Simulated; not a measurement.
# Ti4C3: further runs on a relaxed guess

Aim: for this structure of Ti4C3, compute bands, density of states and charges, tighten the relaxation, compute its phonons and repeat the electronic structure at other levels of theory.

Computed with an electronic-structure code (DFT PBE, scalar-relativistic, plane waves, PAW, unless a step names another level, unless a step's input says otherwise).

### Step 1. The system as given

It takes space group Pm-3m (No. 221, cubic). The conventional cell has a = 4.310 Å, b = 4.310 Å, c = 4.310 Å, α = 90.00°, β = 90.00°, γ = 90.00°. Ti (site symmetry m-3m) has 6 C at 2.16 Å as nearest neighbours. Around Ti (site symmetry 4/mmm) lie 4 C at 2.16 Å. C (site symmetry 4/mmm) has 6 Ti at 2.16 Å as nearest neighbours.

Structure file:

```xyz
7
Lattice="4.3103 0.0000 0.0000 0.0000 4.3103 0.0000 0.0000 0.0000 4.3103" Properties=species:S:1:pos:R:3 pbc="T T T"
Ti    0.0000    0.0000    0.0000
Ti    0.0000    2.1552    2.1552
Ti    2.1552    0.0000    2.1552
Ti    2.1552    2.1552    0.0000
C     2.1552    0.0000    0.0000
C     0.0000    2.1552    0.0000
C     0.0000    0.0000    2.1552
```

The cell was relaxed beforehand at this level, from a generated guess; it needn't be the stable form of this composition. At a tolerance of 0.05 Å it has space group Pm-3m (No. 221); it has 11.44 Å³/atom, an uncorrected energy of -0.70 eV/atom over the elements.

### Step 2. Static run: bands, density of states and charges

File input.yaml:

```yaml
crystal:
  lattice:
    - [4.3103396498, 0.0, 0.0]
    - [0.0, 4.3103396498, 0.0]
    - [0.0, 0.0, 4.3103396498]
  atoms:
    - { symbol: Ti, position: [0.0, 0.0, 0.0] }
    - { symbol: Ti, position: [0.0, 0.5, 0.5] }
    - { symbol: Ti, position: [0.5, 0.0, 0.5] }
    - { symbol: Ti, position: [0.5, 0.5, 0.0] }
    - { symbol: C, position: [0.5, 0.0, 0.0] }
    - { symbol: C, position: [0.0, 0.5, 0.0] }
    - { symbol: C, position: [0.0, 0.0, 0.5] }
basis:
  ecutwfc: 420
kpoints:
  mp_grid: { grid: [10, 10, 10] }
  band_path:
    path:
      - [[0.0, 0.0, 0.0], [0.0, 0.5, 0.0], [0.5, 0.5, 0.0], [0.0, 0.0, 0.0], [0.5, 0.5, 0.5], [0.0, 0.5, 0.0]]
      - [[0.5, 0.5, 0.5], [0.5, 0.5, 0.0]]
    npoints: 14
hamiltonian:
  xc: pbe
scf:
  occupations: { method: gaussian, width: 0.1 }
  n_extra_bands: 17
output:
  forces: true
  stress: true
  eigenvalues: true
  populations: true
  dos: { projected: true, de: 0.02, nscf_kmesh: { grid: [12, 12, 12] } }
  bader: true
```

Command:

```bash
dft run input.yaml --threads 1 --pin off --max-ram 2048MiB --backend cpu --events-out ev --progress --plain --runs-dir out
```

Output:

```text
Warning: RAYON_NUM_THREADS=1 ignored (pool sized by the plan → 1); use --threads N
scf.n_extra_bands = 17 over 30 filled bands (N_el = 60.0): the run solves 47 bands
Engine: dft, x86_64-unknown-linux-gnu
Pseudopotentials: kind: paw
Pseudopotential: Ti, paw, valence charge 12, recommended cutoff 420 eV (normal), Ti.paw
Pseudopotential: C, paw, valence charge 4, recommended cutoff 420 eV (normal), C.paw
Functional definition: PBE
  parameter kappa = 0.804
  parameter beta = 0.06672455060314922
  exchange = pbe_x(kappa = kappa, mu = beta*pi^2/3)
  correlation = pbe_c(beta = beta)
Crystal: 7 atoms, lattice volume = 80.082 Å³
Basis set: ecut = 420 eV, 1551 PW (Γ), exchange–correlation on 60×60×60 points (8 copies of the dense FFT grid, shifted against one another)
Bands: 47, of which v1, the nominal top of the filled ones, is band 30 counted from 1 (29 counted from 0)
Symmetry: 48 space group operations
Space group: Pm-3m (ITA 221), of the structure as read, at distance tolerance 4.3e-5 Å
k-points: 56 of 1000
Non-local potential: Ti, projectors of the file, l = 0: 3, l = 1: 2, l = 2: 3, l = 3: 1
Non-local potential: C, projectors of the file, l = 0: 2, l = 1: 2, l = 2: 1
PAW form: soft (Blöchl's): semilocal exchange-correlation on the pseudo side does not see the compensation charge
PAW one-centre angular grid: Ti, 590 points (default); XC on 64 Gauss nodes
PAW one-centre angular grid: C, 110 points (default); XC on 64 Gauss nodes
Initial density: superposition of atomic densities (neutral atoms: chi_scale 0, normalization atom), corrected by the library's trained network
Initial wavefunctions: pseudopotential atomic-orbital guess
Functional: x = pbe(κ = 0.804, μ = 0.2195149727645171), c = pbe(β = 0.06672455060314922)
SCF iter   1: F=—  HF=-10756.443435 eV  |F-HF|=—  |Δ(HF+E_count)|=         —  Δρ=8.36e-3  dr2=4.23e-2  ethr=1.77e-3  ⟨swp⟩=5.2  Hψ=9141  notcnv=0  defer=17
preconditioner: auto → Kerker (q_TF=auto, 2.600 Å⁻¹)  [metal: Δε(μ)=0.029 eV  Ē_g=7.444 eV  σ=0.100 eV  W_gap=0.16  n_scr=26 (ndim 8)  ℏωp=22.0 eV  f_vac=0.000  D(μ)=1.86/eV (n_scr^D=6)]
SCF iter   2: F=—  HF=-10756.439573 eV  |F-HF|=—  |Δ(HF+E_count)|=   3.86e-3  Δρ=5.13e-3  dr2=2.01e-2  ethr=7.05e-5  ⟨swp⟩=1.0  Hψ=3080  notcnv=0  defer=34
SCF iter   3: F=—  HF=-10756.435894 eV  |F-HF|=—  |Δ(HF+E_count)|=   3.68e-3  Δρ=7.03e-4  dr2=6.60e-4  ethr=3.36e-5  ⟨swp⟩=2.0  Hψ=2502  notcnv=0  defer=34
SCF iter   4: F=—  HF=-10756.435722 eV  |F-HF|=—  |Δ(HF+E_count)|=   1.72e-4  Δρ=1.71e-4  dr2=3.15e-5  ethr=1.10e-6  ⟨swp⟩=2.0  Hψ=2514  notcnv=0  defer=34
SCF iter   5: F=—  HF=-10756.435510 eV  |F-HF|=—  |Δ(HF+E_count)|=   2.12e-4  Δρ=4.97e-5  dr2=1.58e-6  ethr=5.25e-8  ⟨swp⟩=2.5  Hψ=3211  notcnv=0  defer=35
SCF iter   6: F=-10756.435510 eV  HF=-10756.435510 eV  |F-HF|=1.23e-8  |Δ(HF+E_count)|=   2.41e-7  Δρ=7.48e-6  dr2=2.64e-8  ethr=1.67e-10  ⟨swp⟩=7.0  Hψ=10844  notcnv=0
SCF 1 converged in 6 iterations: F = -10756.435510 eV  dr2 = 2.64e-8
NSCF: frozen V_eff on 86 k-points
NSCF: frozen V_eff on 84 k-points
SCF converged after 6 iterations
Free energy (F): -10756.435510 eV
Harris-Foulkes:  -10756.435510 eV  (|F-HF|=1.23e-8)
Internal energy: -10756.426420 eV  (E = F + TS)
E sigma→0 (E₀):  -10756.430965 eV
Entropy (-TS):   -0.009090 eV (-1.299 meV/atom)
Fermi energy:    14.175282 eV
--- Per-component energies (eV) ---
  E_band       = -516.504025
  E_kinetic    = 1357.985064
  E_local      = -3270.475102  (includes V_loc(G=0)·N_el)
  E_nonlocal   = 103.868077
  E_hartree    = 1330.889996
  E_xc         = -539.225896
  E_vxc        = -673.572896  (∫ρ·V_xc dr)
  E_paw        = -4483.117445  (= ΣΔE_a)
  E_vpaw       = -696.088139  (= ΣTr[D̂ρ^β])
  E_aug_tail   = 0.000594  (compensation charges beyond the density's cutoff)
  E_ewald      = -5256.351709
  E_smearing   = -0.009090  (= −TS)
  E_closure    = 0.000000  (closes the sum)
  Σ components = -10756.435510   (vs F -10756.435510, Δ=0.00e0)
--- Forces (eV/Å), atoms counted from 1 ---
  atom   1  Ti    -0.00000000     0.00000000    -0.00000000
  atom   2  Ti     0.00000000     0.00000000    -0.00000000
  atom   3  Ti     0.00000000    -0.00000000     0.00000000
  atom   4  Ti     0.00000000     0.00000000    -0.00000000
  atom   5  C      0.00000000    -0.00000000    -0.00000000
  atom   6  C      0.00000000     0.00000000    -0.00000000
  atom   7  C      0.00000000     0.00000000    -0.00000000
  max |Σ_I F_I| component: 5.57e-29 eV/Å
--- Stress (GPa, compression-positive) ---
       -0.015301      -0.000000       0.000000
       -0.000000      -0.015301       0.000000
        0.000000       0.000000      -0.015301
  P = ⅓ Tr σ = -0.0153 GPa (-0.153 kbar)
--- Band table (eV; the first three rows and the last of 56) ---
  k-point 0: bands = ["-42.6280", "-42.5445", "-42.5445", "-42.4248", "-19.0801", "-19.0801", "-19.0801", "-18.8193", "-18.8193", "-18.8193", "-18.7964", "-18.7964", "-18.7964", "-18.6119", "-18.6119", "-18.6119", "1.9054", "3.7829", "3.7829", "11.0503", "11.0503", "11.0503", "11.2714", "12.4109", "12.4109", "12.4109", "13.9283", "13.9283", "13.9283", "14.7263", "14.7263", "14.7263", "14.9758", "14.9758", "14.9758", "15.8220", "15.8220", "16.6878", "16.9050", "16.9050", "17.4482", "17.4482", "17.4482", "17.5597", "17.5597", "17.5597", "19.9441"]
  k-point 1: bands = ["-42.6259", "-42.5461", "-42.5445", "-42.4254", "-19.0737", "-19.0737", "-19.0705", "-18.8217", "-18.8217", "-18.8200", "-18.7978", "-18.7967", "-18.7967", "-18.6228", "-18.6159", "-18.6159", "1.9773", "3.7970", "3.8344", "10.8224", "11.0296", "11.0296", "11.4173", "12.2901", "12.2901", "12.4564", "13.5301", "14.0451", "14.0451", "14.1819", "14.4708", "14.4708", "14.6544", "15.3271", "15.3271", "15.8445", "16.3114", "16.7734", "17.1051", "17.1490", "17.4338", "17.4338", "17.4486", "17.5599", "17.5884", "17.5884", "19.9304"]
  k-point 2: bands = ["-42.6197", "-42.5508", "-42.5445", "-42.4268", "-19.0552", "-19.0552", "-19.0425", "-18.8359", "-18.8359", "-18.8220", "-18.8023", "-18.7903", "-18.7903", "-18.6532", "-18.6269", "-18.6269", "2.1831", "3.8199", "3.9755", "10.4353", "10.9755", "10.9755", "11.6248", "12.0476", "12.0476", "12.5905", "12.7326", "13.1139", "13.9879", "13.9879", "14.4521", "14.5405", "14.5405", "15.8089", "15.8089", "15.9081", "16.3136", "16.7210", "17.3913", "17.3913", "17.4494", "17.5605", "17.6640", "17.6640", "17.8106", "17.8562", "19.8837"]
  k-point 55: bands = ["-42.5686", "-42.5686", "-42.5686", "-42.4352", "-19.1349", "-19.1349", "-19.1349", "-19.1261", "-18.7574", "-18.7574", "-18.6927", "-18.6927", "-18.6927", "-18.6174", "-18.6174", "-18.6174", "5.0502", "5.0502", "5.0502", "8.0701", "8.6433", "8.6433", "8.6433", "10.9960", "10.9960", "10.9960", "11.0375", "11.0375", "14.2054", "14.2054", "14.2054", "14.2499", "16.8733", "16.8733", "16.8733", "16.9077", "16.9077", "17.0733", "17.0733", "17.0733", "18.1294", "18.8322", "18.8322", "18.8322", "22.2310", "22.2310", "22.2310"]
--- Löwdin populations: 7 sites ---
  site symbol       q [e]
     0     Ti     11.2087
     1     Ti     11.3151
     2     Ti     11.3151
     3     Ti     11.3151
     4      C      4.8323
     5      C      4.8323
     6      C      4.8323
  spilling = 0.005819 (of n_electrons = 60.000000)
--- Bader charges: 7 sites ---
  site symbol  charge [e]  shift [e] shared [e]
     0     Ti      1.6988     0.0007     1.6988
     1     Ti      1.2928     0.0004     1.2835
     2     Ti      1.2928     0.0004     1.2835
     3     Ti      1.2928     0.0004     1.2835
     4      C     -1.8497     0.0007    -1.8497
     5      C     -1.8497     0.0007    -1.8497
     6      C     -1.8497     0.0007    -1.8497
  maxima off the nuclei: 1, with 0.0281 electrons
  on the straight line to a nucleus their density falls by 9.4e-4 of itself; PAW files or a low cutoff
  can make one that falls by little (a run on other files and one at a higher cutoff tell): if they did, read the shared
  charge, to which what the maxima have on the atom's side is counted
  estimated error of the sums over rays = 4.5e-4 e
```

Wall time 48 s (1 thread of Intel Xeon 6975P-C (Granite Rapids), shared host); peak memory 0.49 GiB.

By site:

```csv
atom,Löwdin electrons,Bader charge (e),Bader volume (Å³)
Ti1,11.21,+1.70,7.9
Ti2,11.32,+1.29,11.1
Ti3,11.32,+1.29,11.1
Ti4,11.32,+1.29,11.1
C5,4.83,-1.85,12.9
C6,4.83,-1.85,12.9
C7,4.83,-1.85,12.9
```

The Löwdin counts miss 0.35 of the 60 electrons, which the atomic orbitals do not span, so they are no charges.

bands.tsv at the labelled points (eV, zero at the Fermi level; the bands nearest the Fermi level):

```
point  band 27  band 28  band 29  band 30  band 31  band 32  band 33  band 34
    Γ    -0.25    -0.25    -0.25     0.55     0.55     0.55     0.80     0.80
    X    -1.72    -0.82    -0.66    -0.61    -0.61     1.00     1.00     1.39
    M    -2.84    -2.79    -0.88    -0.50     0.52     0.52     1.93     1.94
    Γ    -0.25    -0.25    -0.25     0.55     0.55     0.55     0.80     0.80
    R    -3.14    -3.14     0.03     0.03     0.03     0.07     2.70     2.70
    X    -1.72    -0.82    -0.66    -0.61    -0.61     1.00     1.00     1.39
    R    -3.14    -3.14     0.03     0.03     0.03     0.07     2.70     2.70
    M    -2.84    -2.79    -0.88    -0.50     0.52     0.52     1.93     1.94
```

States per cell in windows of 1 eV, from dos.tsv and pdos.tsv (zero at the Fermi level):

```
from  to  total  Ti 3d  C 2p
  -8  -7   0.00   0.00  0.00
  -7  -6   0.00   0.00  0.00
  -6  -5   0.83   0.25  0.41
  -5  -4   3.28   0.95  1.71
  -4  -3   5.38   1.80  3.11
  -3  -2   6.22   3.01  2.94
  -2  -1   3.41   2.08  1.00
  -1   0   2.86   2.13  0.45
   0   1   4.62   3.89  0.55
   1   2   4.05   3.54  0.38
   2   3   8.88   8.06  0.57
   3   4   7.94   6.29  1.38
   4   5   2.84   1.78  0.79
```

The solved bands begin to run out at 5.3 eV, so nothing above is shown.

A further 38 or so states lie below the table's range.

### Step 3. A run with other settings

File input.yaml:

```yaml
crystal:
  lattice:
    - [4.3103396498, 0.0, 0.0]
    - [0.0, 4.3103396498, 0.0]
    - [0.0, 0.0, 4.3103396498]
  atoms:
    - { symbol: Ti, position: [0.0, 0.0, 0.0] }
    - { symbol: Ti, position: [0.0, 0.5, 0.5] }
    - { symbol: Ti, position: [0.5, 0.0, 0.5] }
    - { symbol: Ti, position: [0.5, 0.5, 0.0] }
    - { symbol: C, position: [0.5, 0.0, 0.0] }
    - { symbol: C, position: [0.0, 0.5, 0.0] }
    - { symbol: C, position: [0.0, 0.0, 0.5] }
basis:
  ecutwfc: 420
kpoints:
  mp_grid: { grid: [10, 10, 10] }
hamiltonian:
  xc: pbe
scf:
  occupations: { method: fixed }
  max_iter: 75
output:
  forces: true
  eigenvalues: true
  stress: true
```

Command:

```bash
dft run input.yaml --threads 1 --pin off --max-ram 2048MiB --backend cpu --events-out ev --progress --plain --runs-dir out
```

Output, shortened:

```text
Warning: RAYON_NUM_THREADS=1 ignored (pool sized by the plan → 1); use --threads N
[...]
Pseudopotentials: kind: paw
Pseudopotential: Ti, paw, valence charge 12, recommended cutoff 420 eV (normal), Ti.paw
Pseudopotential: C, paw, valence charge 4, recommended cutoff 420 eV (normal), C.paw
Functional definition: PBE
[...]
Crystal: 7 atoms, lattice volume = 80.082 Å³
Basis set: ecut = 420 eV, 1551 PW (Γ), exchange–correlation on 60×60×60 points (8 copies of the dense FFT grid, shifted against one another)
[...]
WARN: a fill by count may have filled part of one level: at k-index 54 the highest filled band, 14.251601 eV, and the lowest empty band, 14.251601 eV, stand 1.776e-15 eV apart, within the solve's uncertainty, 3.162e-4 eV. If they are one level, whatever splits it, however little, can move [...]
  atom   1  Ti    -0.00000000    -0.00000000    -0.00000000
  atom   2  Ti     0.00000000    -0.00000000    -0.00000000
  atom   3  Ti     0.00000000    -0.00000000    -0.00000000
  atom   4  Ti     0.00000000    -0.00000000    -0.00000000
  atom   5  C      0.00000000    -0.00000000     0.00000000
  atom   6  C      0.00000000    -0.00000000    -0.00000000
  atom   7  C      0.00000000     0.00000000    -0.00000000
[...]
--- Stress (GPa, compression-positive) ---
        0.074314       0.000000       0.000000
        0.000000       0.074314       0.000000
        0.000000      -0.000000       0.074314
  P = ⅓ Tr σ = 0.0743 GPa (0.743 kbar)
--- Band table (eV; the first three rows and the last of 56) ---
[...]
```

Run time: 5.1 s. Hardware: 1 thread of Intel Xeon 6975P-C (Granite Rapids), shared host; peak memory 0.43 GiB.

### Step 4. Checking the result

The run converged and reported no error, with warnings (band overlap at count, metallic iterate, unresolved pair at count). Its log warns: «a fill by count may have filled part of one level: at k-index 54 the highest filled band, 14.251601 eV, and the lowest empty band, 14.251601 eV ...»

In the input, scf.occupations.method is fixed; scf.occupations.width is missing. What could go wrong: fixed occupations where they can't hold. It still converged here, which does not make the setting sound.

The way back: set scf.occupations.method to gaussian and scf.occupations.width to 0.1.

| run | ending | energy change | pressure (GPa) | gap (eV) | force (eV/Å) | cycles | time |
| --- | --- | --- | --- | --- | --- | --- | --- |
| step 2 | converged | 0 | 0.0 | 0.00 | 0.00 | 6 | 48 s |
| altered | converged | +2.0 meV/atom (σ→0) | 0.1 | 0.00 | 0.00 | 8 | 5.1 s |

Changing the smearing moves the energy by +2.0 meV/atom (σ→0 values).

[end of part 1 of 4]
